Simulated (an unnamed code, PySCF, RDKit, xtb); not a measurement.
**Which structure has the formula CH4OSe+?**

Only the formula CH4OSe+ is given (charge +1, odd number of electrons). Aim: find the structure of lowest free energy at 298.15 K, then its properties.

Plan: many cheap relaxations first (GFN2-xTB), then density-functional screening, relaxation at PBE0-D3(BJ)/pcseg-1, vibrations and a final energy. The numbers are computed, not measured.

6 further runs of the same task are left out: 6 set aside as unsound or not needed.

## 1. Candidates

All bonding patterns within simple valence rules are listed by program: one Lewis structure each, at most two rings and one unusual centre or charged pair. O–O, O–halogen and N–halogen bonds and N–N–N chains are not drawn. That gives 14 candidates.

```
label            SMILES     spin
 c024     [CH2]O[SeH2+]  doublet
 c044     C1[OH+][SeH]1  doublet
 c053      O[CH][SeH2+]  doublet
 c074       [OH2+]C[Se]  doublet
 c137       [O]C[SeH2+]  doublet
 c445   [OH2+][CH][SeH]  doublet
 c462        C[OH+][Se]  doublet
 c631        C[SeH+][O]  doublet
 c795       C[O+]=[SeH]  doublet
 c853   [CH2][Se][OH2+]  doublet
 c904      [CH2][SeH+]O  doublet
 c950  [CH]=[SeH][OH2+]  doublet
 c967   [CH2][OH+][SeH]  doublet
 c974       C[Se]=[OH+]  doublet
```

Candidates are built by distance geometry, with a force field where one applies, in up to four conformers (letters a to d). 16 starts with atoms placed at random are added, to find patterns that the rules miss.

## 2. Cheap relaxation of all starts

All 30 starts are relaxed the same way. One of them, c967a (enumerated, embedded by distance geometry and UFF), in full:

Contents of start.xyz:

```xyz
7
c967a
C     -1.046918    -0.851473    -0.386002
O     -1.412267    -0.097507     0.702333
Se    -1.606590    -1.202698     2.137098
H     -1.881769    -1.538953    -0.684425
H     -0.076188    -1.395099    -0.191351
H     -0.643291     0.514886     0.944852
H     -3.049678    -0.772842     2.337854
```

Command:

```bash
$ xtb start.xyz --gfn 2 --opt --chrg 1 --uhf 1
```

The log of the run, shortened:

```text
* xtb version 6.7.1
[...]
          :  # basis functions                  22          :
[...]
          :  # electrons                        19          :
[...]
          :  Hamiltonian                  GFN2-xTB          :
[...]
          :  net charge                          1          :
          :  unpaired electrons                  1          :
[...]
   *** convergence criteria satisfied after 12 iterations ***
[...]
   *** GEOMETRY OPTIMIZATION CONVERGED AFTER 22 ITERATIONS ***
[...]
   *** convergence criteria satisfied after 3 iterations ***
[...]
         ::                     SUMMARY                     ::
         :::::::::::::::::::::::::::::::::::::::::::::::::::::
         :: total energy             -10.866228144311 Eh    ::
         :: gradient norm              0.000622350408 Eh/a0 ::
         :: HOMO-LUMO gap              0.892007625295 eV    ::
         ::.................................................::
         :: SCC energy               -10.944038379813 Eh    ::
         :: -> isotropic ES            0.112085874133 Eh    ::
         :: -> anisotropic ES         -0.009185503626 Eh    ::
         :: -> anisotropic XC          0.004693728768 Eh    ::
         :: -> dispersion             -0.002113774633 Eh    ::
         :: repulsion energy           0.077810235502 Eh    ::
         :: add. restraining           0.000000000000 Eh    ::
         :: total charge               1.000000000013 e     ::
         :::::::::::::::::::::::::::::::::::::::::::::::::::::
[...]
        10        1.2987           -0.5712080             -15.5434 (HOMO)
        11                         -0.5384274             -14.6514 (LUMO)
[...]
     #   Z          covCN         q      C6AA      α(0)
     1   6          2.705     0.100    25.769     8.309
     2   8          1.696    -0.127    16.231     5.439
     3  34          0.963     0.136   222.399    26.135
     4   1          0.925     0.175     1.232     1.736
     5   1          0.925     0.149     1.399     1.850
     6   1          0.803     0.391     0.502     1.113
     7   1          0.924     0.176     1.229     1.733
[...]
     #   Z sym  total        # sym  WBO       # sym  WBO       # sym  WBO
 ---------------------------------------------------------------------------
     1   6      3.756 --     2      1.517     5      0.952     4      0.941
                             3      0.343
     2   8      2.562 --     1      1.517     6      0.818     3      0.205
     3  34      1.520 --     7      0.968     1      0.343     2      0.205
     4   1      0.969 --     1      0.941
     5   1      0.978 --     1      0.952
     6   1      0.847 --     2      0.818
     7   1      0.969 --     3      0.968
 ---------------------------------------------------------------------------
[...]
molecular dipole:
                 x           y           z       tot (Debye)
 q only:       -2.451      -1.239       1.586
   full:       -2.476      -1.223       1.824       8.413
molecular quadrupole (traceless):
[...]
          | TOTAL ENERGY              -10.866228144311 Eh   |
          | GRADIENT NORM               0.000622350408 Eh/α |
          | HOMO-LUMO GAP               0.892007625295 eV   |
           -------------------------------------------------
[...]
```

## 3. The minima found

28 of the 30 relaxations converged; 8 ended on a minimum already found. 20 distinct structures remain:

```
label             start       SMILES after     spin  energy (kcal/mol)        note
c974a             drawn        C[Se]=[OH+]  doublet                0.0            
 c302            random    [CH3][O][SeH] ‡  doublet               12.3            
 c316            random   [OH][CH2][SeH] ‡  doublet               14.7            
 c408  random and drawn   [OH][CH2][SeH] ‡  doublet               15.3            
c462a             drawn         C[OH+][Se]  doublet               16.0            
c853a  drawn and random  [CH2][Se].[OH2] ‡  doublet               18.4  fell apart
c074a             drawn        [OH2+]C[Se]  doublet               24.0            
 c620            random  [CH2][Se].[OH2] ‡  doublet               24.1  fell apart
c024a  drawn and random  [CH2][O].[SeH2] ‡  doublet               27.9  fell apart
 c738            random  [CH2][O].[SeH2] ‡  doublet               30.6  fell apart
c967a             drawn  [CH2][OH].[SeH] ‡  doublet               36.0  fell apart
c053a             drawn       O[CH][SeH2+]  doublet               41.4            
 c063            random       [CH2][SeH+]O  doublet               48.0            
 c352            random    [OH2+][CH][SeH]  doublet               48.5            
c445a             drawn    [OH2+][CH][SeH]  doublet               49.8            
c904a             drawn       [CH2][SeH+]O  doublet               49.9            
 c388  random and drawn         C[SeH+][O]  doublet               51.4            
c950a             drawn  [CH][SeH].[OH2] ‡  doublet               66.3  fell apart
 c918            random   [CH][O].[SeH3] ‡  doublet               67.4  fell apart
 c529            random   [CH][SeH2][OH] ‡  doublet              127.8
```

‡ marks the bonded skeleton alone, with all bonds drawn single: no Lewis structure was assigned that passes a check against the bond lengths.

GFN2-xTB has no spin polarisation, so it can't rank spin states and is rough for open shells.

## 4. Second filter: single points

A choice of the minima (the low ones first, few conformers of a pattern, up to a cap) and the lowest that fell apart get a single point at r2SCAN-D4/def2-SVP on the tight-binding geometry, and one at HF/STO-3G for comparison. The first, c974a:

Contents of input.yaml:

```yaml
crystal:
  periodic: [false, false, false]
  atoms:
    - {symbol: C, position_ang: [-0.871335, -0.202223, 0.038055]}
    - {symbol: O, position_ang: [-2.014846, -1.842173, 1.843507]}
    - {symbol: Se, position_ang: [-2.591786, -0.746101, 0.644702]}
    - {symbol: H, position_ang: [-0.333759, 0.277780, 0.858416]}
    - {symbol: H, position_ang: [-0.303932, -1.081699, -0.271216]}
    - {symbol: H, position_ang: [-0.979457, 0.492132, -0.793597]}
    - {symbol: H, position_ang: [-2.680547, -2.304282, 2.374221]}
basis:
  gaussian: {orbitals: def2-SVP}
total_charge: 1
magnetization: {spin_polarized: true, initial_magnetization: 1}
hamiltonian: {xc: {name: r2SCAN}, dispersion: d4}
scf: {lower_state_search: off}
```

Command:

```bash
$ dft run input.yaml --threads 1 --pin off --max-ram 2610MiB --events-out events.jsonl --progress --plain --runs-dir runs
```

The log of the run, shortened:

```text
Warning: RAYON_NUM_THREADS=1 ignored (pool sized by the plan → 1); use --threads N
Functional definition: r2SCAN
  name "r2SCAN"
[...]
879 factors; their error is unknown
[...]
mean field -68477.61886863 eV, -2516.5060776248 hartree, gradient 2.8e-6 eV, S^2 0.753543; 0 other end points of the search recorded, 0 dependent functions left out
reference -68477.61887672 eV, -2516.5060779222 hartree; 26, 25 occupied and 54, 55 virtual orbitals, 879 factors
Total energy: -68477.63902926 eV, -2516.5068185144 hartree
Checks for a lower state left out: stability, starts, cluster_reference, orbital_swaps, neighbouring_geometries, increment
```

Run time: 3.9 s. Hardware: 1 thread of Arm Neoverse V1, shared host.

Relative energies in kcal/mol, each column from its lowest structure that stays in one piece:

```
label             SMILES     spin  GFN2-xTB  HF/STO-3G  r2SCAN-D4/def2-SVP
c974a        C[Se]=[OH+]  doublet       0.0       11.9                 0.0
 c408   [OH][CH2][SeH] ‡  doublet      15.3       16.8                 8.1
 c316   [OH][CH2][SeH] ‡  doublet      14.7       19.0                10.3
c853a  [CH2][Se].[OH2] ‡  doublet      18.4       35.9                10.6
c074a        [OH2+]C[Se]  doublet      24.0        0.0                11.8
 c302    [CH3][O][SeH] ‡  doublet      12.3       16.7                18.1
c462a         C[OH+][Se]  doublet      16.0        5.3                27.3
```

‡ marks the bonded skeleton alone, with all bonds drawn single: no Lewis structure was assigned that passes a check against the bond lengths.

## 5. Refinement at PBE0-D3(BJ)/pcseg-1

5 candidates are relaxed at PBE0-D3(BJ)/pcseg-1 (chosen among the lowest in one piece). The first, c974a:

Edit input.yaml of step 4 so:

```diff
@@ -11,6 +11,12 @@
 basis:
-  gaussian: {orbitals: def2-SVP}
+  gaussian:
+    orbitals: pcseg-1.json
 total_charge: 1
-magnetization: {spin_polarized: true, initial_magnetization: 1}
-hamiltonian: {xc: {name: r2SCAN}, dispersion: d4}
-scf: {lower_state_search: off}
+magnetization:
+  spin_polarized: true
+  initial_magnetization: 1
+relax:
+  f_tol: 0.003
+hamiltonian:
+  xc: pbe0
+  dispersion: d3bj
```

The basis set pcseg-1 is read from a file made from the Basis Set Exchange's data (not shown).

Command:

```bash
$ dft run input.yaml --threads 1 --pin off --max-ram 2610MiB --events-out events.jsonl --progress --plain --runs-dir runs
```

The log of the run, shortened:

```text
Warning: RAYON_NUM_THREADS=1 ignored (pool sized by the plan → 1); use --threads N
[...]
Functional definition: PBE0
  name "PBE0"
[...]
789 factors; integrals over basis functions are off by at most 2.3e-4 eV
[...]
mean field -68470.16976270 eV, -2516.2323280311 hartree, gradient 2.5e-5 eV, S^2 0.753242; 0 other end points of the search recorded, 0 dependent functions left out
[...]
reference -68470.16978287 eV, -2516.2323287725 hartree; 26, 25 occupied and 49, 50 virtual orbitals, 789 factors
relax step   1: F+E_penalty+E_count = -68470.26582942 eV  Δ(F+E_penalty+E_count) = +0.000e0 eV  max|allowed force component| = 1.251e0 eV/Å  Δτ_max = 0.0000 Å  (31 SCF iters, accepted)
[...]
relax step   3: F+E_penalty+E_count = -68470.32239186 eV  Δ(F+E_penalty+E_count) = -1.320e-2 eV  max|allowed force component| = 1.630e-1 eV/Å  Δτ_max = 0.0327 Å  (33 SCF iters, accepted)
[...]
mean field -68470.22916615 eV, -2516.2345110679 hartree, gradient 1.7e-5 eV, S^2 0.753265; 1 other end points of the search recorded, 0 dependent functions left out
[...]
reference -68470.22918652 eV, -2516.2345118164 hartree; 26, 25 occupied and 49, 50 virtual orbitals, 789 factors
Total energy: -68470.32538054 eV, -2516.2380468815 hartree
Atom 0 at    -0.849362    -0.205602     0.037765 Å, force     0.000029    -0.000148    -0.000011 eV/Å
Atom 1 at    -1.970011    -1.838759     1.874995 Å, force     0.000051     0.000067     0.000019 eV/Å
Atom 2 at    -2.585207    -0.760668     0.621525 Å, force    -0.000012    -0.000074    -0.000068 eV/Å
Atom 3 at    -0.347289     0.269945     0.888352 Å, force    -0.000059    -0.000085     0.000080 eV/Å
Atom 4 at    -0.309841    -1.097961    -0.300344 Å, force     0.000049     0.000062    -0.000115 eV/Å
Atom 5 at    -1.007697     0.503014    -0.782597 Å, force    -0.000007     0.000139     0.000004 eV/Å
Atom 6 at    -2.706255    -2.276535     2.354393 Å, force    -0.000051     0.000039     0.000090 eV/Å
Dipole moment:    -0.006565     0.058242    -0.066889 e Å
```

Wall time 42 s (1 thread of Arm Neoverse V1, shared host).

Energy change by step (eV): 0.0000, -0.0434, -0.0566, -0.0590, -0.0595, -0.0595, -0.0595, -0.0510, -0.0595.

After the run. Bond lengths: C1–Se3 1.914 Å, O2–Se3 1.764 Å, C1–H4 1.096 Å, C1–H5 1.096 Å, C1–H6 1.096 Å, O2–H7 0.982 Å. Angles: C1–Se3–O2 94.5°, Se3–C1–H4 107.7°, Se3–C1–H5 107.7°, Se3–C1–H6 106.6°, Se3–O2–H7 111.0°, H4–C1–H5 111.5°, H4–C1–H6 111.5°, H5–C1–H6 111.5°.

## 6. The relaxed candidates

```csv
label,spin,r2SCAN-D4/def2-SVP (kcal/mol),"PBE0-D3(BJ)/pcseg-1, relaxed (kcal/mol)",time,note
c974a,doublet,0.0,0.0,42 s,
c316,doublet,10.3,4.9,2.1 min,same minimum as c408
c408,doublet,8.1,4.9,86 s,
c074a,doublet,11.8,7.8,47 s,
c302,doublet,18.1,18.2,59 s,
```

c974a: Bond lengths: C1–Se3 1.914 Å, O2–Se3 1.764 Å, C1–H4 1.096 Å, C1–H5 1.096 Å, C1–H6 1.096 Å, O2–H7 0.982 Å. Angles: C1–Se3–O2 94.5°, Se3–C1–H4 107.7°, Se3–C1–H5 107.7°, Se3–C1–H6 106.6°, Se3–O2–H7 111.0°, H4–C1–H5 111.5°, H4–C1–H6 111.5°, H5–C1–H6 111.5°.

c316: Bond lengths: C1–O2 1.329 Å, C1–Se3 2.147 Å, C1–H4 1.096 Å, C1–H5 1.095 Å, O2–H6 0.971 Å, Se3–H7 1.485 Å. Angles: O2–C1–Se3 111.3°, C1–O2–H6 112.5°, O2–C1–H4 118.1°, O2–C1–H5 111.9°, Se3–C1–H4 101.1°, Se3–C1–H5 98.8°, C1–Se3–H7 91.4°, H4–C1–H5 113.3°.

c408: Bond lengths: C1–O2 1.329 Å, C1–Se3 2.148 Å, C1–H4 1.096 Å, C1–H5 1.095 Å, O2–H6 0.971 Å, Se3–H7 1.485 Å. Angles: O2–C1–Se3 111.4°, C1–O2–H6 112.5°, O2–C1–H4 118.1°, O2–C1–H5 111.9°, Se3–C1–H4 101.1°, Se3–C1–H5 98.7°, C1–Se3–H7 91.4°, H4–C1–H5 113.3°.

c074a: Bond lengths: C1–O2 1.574 Å, C1–Se3 1.881 Å, O2–H4 0.984 Å, O2–H5 0.982 Å, C1–H6 1.094 Å, C1–H7 1.093 Å. Angles: O2–C1–Se3 110.1°, C1–O2–H4 112.1°, C1–O2–H5 116.6°, O2–C1–H6 105.4°, O2–C1–H7 101.7°, Se3–C1–H6 112.4°, Se3–C1–H7 113.4°, H4–O2–H5 110.8°, H6–C1–H7 112.9°.

## 7. Harmonic analysis of the finalists

The lowest few in one piece go on as finalists (c302 drops out). Harmonic vibrations at PBE0-D3(BJ)/pcseg-1 test each finalist and give the zero-point energy and the thermal terms. The first, c974a:

Contents of input.yaml:

```yaml
crystal:
  periodic: [false, false, false]
  atoms:
    - {symbol: C, position_ang: [-0.849362, -0.205602, 0.037765]}
    - {symbol: O, position_ang: [-1.970011, -1.838759, 1.874995]}
    - {symbol: Se, position_ang: [-2.585207, -0.760668, 0.621525]}
    - {symbol: H, position_ang: [-0.347289, 0.269945, 0.888352]}
    - {symbol: H, position_ang: [-0.309841, -1.097961, -0.300344]}
    - {symbol: H, position_ang: [-1.007697, 0.503014, -0.782597]}
    - {symbol: H, position_ang: [-2.706255, -2.276535, 2.354393]}
basis:
  gaussian:
    orbitals: pcseg-1.json
total_charge: 1
magnetization:
  spin_polarized: true
  initial_magnetization: 1
hamiltonian:
  xc: {name: PBE0}
  dispersion: d3bj
scf:
  lower_state_search: "off"
phonons: {}
```

The basis set pcseg-1 is read from a file made from the Basis Set Exchange's data (not shown).

Command:

```bash
$ dft run input.yaml --threads 1 --pin off --max-ram 2610MiB --events-out events.jsonl --progress --plain --runs-dir runs
```

The log of the run, shortened:

```text
Warning: RAYON_NUM_THREADS=1 ignored (pool sized by the plan → 1); use --threads N
[... 2 set-up lines as earlier in the session ...]
[...]
787 factors; integrals over basis functions are off by at most 2.3e-4 eV
[...]
mean field -68470.22916040 eV, -2516.2345108565 hartree, gradient 4.0e-6 eV, S^2 0.753265; 0 other end points of the search recorded, 0 dependent functions left out
[...]
reference -68470.22918074 eV, -2516.2345116039 hartree; 26, 25 occupied and 49, 50 virtual orbitals, 787 factors
[...]
787 factors; integrals over basis functions are off by at most 2.3e-4 eV
mean field -68470.22905709 eV, -2516.2345070600 hartree, gradient 2.4e-6 eV, S^2 0.753269; 0 other end points of the search recorded, 0 dependent functions left out
[...]
reference -68470.22907743 eV, -2516.2345078074 hartree; 26, 25 occupied and 49, 50 virtual orbitals, 787 factors
[...]
787 factors; integrals over basis functions are off by at most 2.3e-4 eV
[...]
Total energy: -68470.32537476 eV, -2516.2380466688 hartree
Atom 0 at    -0.849362    -0.205602     0.037765 Å, force     0.000026    -0.000174     0.000002 eV/Å
Atom 1 at    -1.970011    -1.838759     1.874995 Å, force     0.000050     0.000017     0.000078 eV/Å
Atom 2 at    -2.585207    -0.760668     0.621525 Å, force    -0.000020    -0.000030    -0.000125 eV/Å
Atom 3 at    -0.347289     0.269945     0.888352 Å, force    -0.000055    -0.000082     0.000081 eV/Å
Atom 4 at    -0.309841    -1.097961    -0.300344 Å, force     0.000041     0.000077    -0.000113 eV/Å
Atom 5 at    -1.007697     0.503014    -0.782597 Å, force    -0.000009     0.000148    -0.000008 eV/Å
Atom 6 at    -2.706255    -2.276535     2.354393 Å, force    -0.000032     0.000044     0.000085 eV/Å
Dipole moment:    -0.006565     0.058241    -0.066888 e Å
Vibrations: 103.55 257.28 437.53 600.37 746.46 878.23 927.28 1120.46 1304.20 1410.09 1413.62 3064.08 3199.25 3209.54 3672.95 cm⁻¹, zero-point energy 1.385206 eV
Checks for a lower state left out: stability, starts, cluster_reference, orbital_swaps, neighbouring_geometries, increment
```

Wall time 1.8 min (1 thread of Arm Neoverse V1, shared host).

## 8. Zero-point energy and free-energy terms

At 298.15 K and 1 atm, ideal gas, rigid rotor and harmonic oscillator:

```csv
label,SMILES,spin,point group,lowest mode (cm⁻¹),zero-point (kcal/mol),G − E (kcal/mol)
c974a,[CH3][Se][OH] ‡,doublet,Cs,104,31.9,13.9
c408,[OH][CH2][SeH] ‡,doublet,C1,115,31.1,12.4
c074a,[OH2+]C[Se],doublet,C1,171,33.0,14.7
```

Chiral structures get −RT ln 2 for their mirror image.

‡ marks the bonded skeleton alone, with all bonds drawn single: no Lewis structure was assigned that passes a check against the bond lengths.

## 9. Energies at the top level

Each finalist gets a single point at CCSD(T)/def2-SVP + MP2/def2-TZVPP - MP2/def2-SVP.

c974a, CCSD(T)/def2-SVP:

Contents of input.yaml:

```yaml
basis:
  gaussian:
    orbitals: def2-SVP
crystal:
  periodic: [false, false, false]
  atoms:
    - symbol: C
      position_ang: [-0.849362, -0.205602, 0.037765]
    - symbol: O
      position_ang: [-1.970011, -1.838759, 1.874995]
    - symbol: Se
      position_ang: [-2.585207, -0.760668, 0.621525]
    - symbol: H
      position_ang: [-0.347289, 0.269945, 0.888352]
    - symbol: H
      position_ang: [-0.309841, -1.097961, -0.300344]
    - symbol: H
      position_ang: [-1.007697, 0.503014, -0.782597]
    - symbol: H
      position_ang: [-2.706255, -2.276535, 2.354393]
total_charge: 1
magnetization:
  spin_polarized: true
  initial_magnetization: 1
correlation:
  method: ccsd_t
  frozen_orbitals: {Se: 9, C: 1, H: 0, O: 1}
scf:
  omitted_lower_state_checks: [cluster_reference]
```

Command:

```bash
$ dft run input.yaml --threads 1 --pin off --max-ram 2610MiB --events-out events.jsonl --progress --plain --runs-dir runs
```

The log of the run, shortened:

```text
Warning: RAYON_NUM_THREADS=1 ignored (pool sized by the plan → 1); use --threads N
Functional definition: HF
  name "HF"
[...]
792 factors; integrals over basis functions are off by at most 9.2e-4 eV
[...]
mean field -68414.87099411 eV, -2514.2001357684 hartree, gradient 2.2e-6 eV, S^2 0.762836; 0 other end points of the search recorded, 0 dependent functions left out
11 core orbitals not correlated: weight in the atoms' cores, before any rotation towards them, 1.000 or more for the frozen orbitals, at most 0.000 for the correlated occupied ones
reference -68414.87099411 eV, -2514.2001357684 hartree; 15, 14 occupied and 54, 55 virtual orbitals, 792 factors
second order -15.03387685 eV of doubles, -0.00000000 eV of singles
cycle   1  -15.14938667 eV  change   -1.2e-1 eV  update   1.0e-1
[...]
cycle  12  -15.71719618 eV  change    9.9e-7 eV  update   7.4e-6
perturbative correction -0.44878109 eV, -0.0164924010 hartree
Total energy: -68431.03697138 eV, -2514.7942244755 hartree
Checks for a lower state left out: cluster_reference
```

It took 21 s on 1 thread of Arm Neoverse V1, shared host.

## 10. c974a at MP2/def2-TZVPP

Contents of input.yaml:

```yaml
crystal:
  periodic: [false, false, false]
  atoms:
    - {symbol: C, position_ang: [-0.849362, -0.205602, 0.037765]}
    - {symbol: O, position_ang: [-1.970011, -1.838759, 1.874995]}
    - {symbol: Se, position_ang: [-2.585207, -0.760668, 0.621525]}
    - {symbol: H, position_ang: [-0.347289, 0.269945, 0.888352]}
    - {symbol: H, position_ang: [-0.309841, -1.097961, -0.300344]}
    - {symbol: H, position_ang: [-1.007697, 0.503014, -0.782597]}
    - {symbol: H, position_ang: [-2.706255, -2.276535, 2.354393]}
basis:
  gaussian:
    orbitals: def2-TZVPP
magnetization:
  spin_polarized: true
  initial_magnetization: 1
correlation:
  method: mp2
  frozen_orbitals: {Se: 9, C: 1, H: 0, O: 1}
total_charge: 1
```

Command:

```bash
$ dft run input.yaml --threads 1 --pin off --max-ram 2610MiB --events-out events.jsonl --progress --plain --runs-dir runs
```

The log of the run:

```text
Warning: RAYON_NUM_THREADS=1 ignored (pool sized by the plan → 1); use --threads N
[... 2 set-up lines as earlier in the session ...]
  exchange = exact_x
  correlation = 0
1025 factors; integrals over basis functions are off by at most 8.7e-4 eV
mean field evaluation 1: about -68420.6391 eV, gradient 4.1e1 eV
mean field evaluation 2: about -68420.6446 eV, gradient 4.1e1 eV
mean field evaluation 4: about -68426.9967 eV, gradient 4.1e0 eV
mean field evaluation 8: about -68427.1316 eV, gradient 2.3e-1 eV
mean field evaluation 16: about -68425.2523 eV, gradient 8.4e0 eV
mean field -68427.13349169 eV, -2514.6507742425 hartree, gradient 1.6e-6 eV, S^2 0.766053; 1 other end points of the search recorded, 0 dependent functions left out
11 core orbitals not correlated: weight in the atoms' cores, before any rotation towards them, 1.000 or more for the frozen orbitals, at most 0.000 for the correlated occupied ones
reference -68427.13349169 eV, -2514.6507742425 hartree; 15, 14 occupied and 140, 141 virtual orbitals, 1025 factors
second order -18.13200899 eV of doubles, -0.00000000 eV of singles
Total energy: -68445.26550067 eV, -2515.3171132825 hartree
```

Wall time 8.7 s (1 thread of Arm Neoverse V1, shared host).

(Continued in part 2 of 2.)
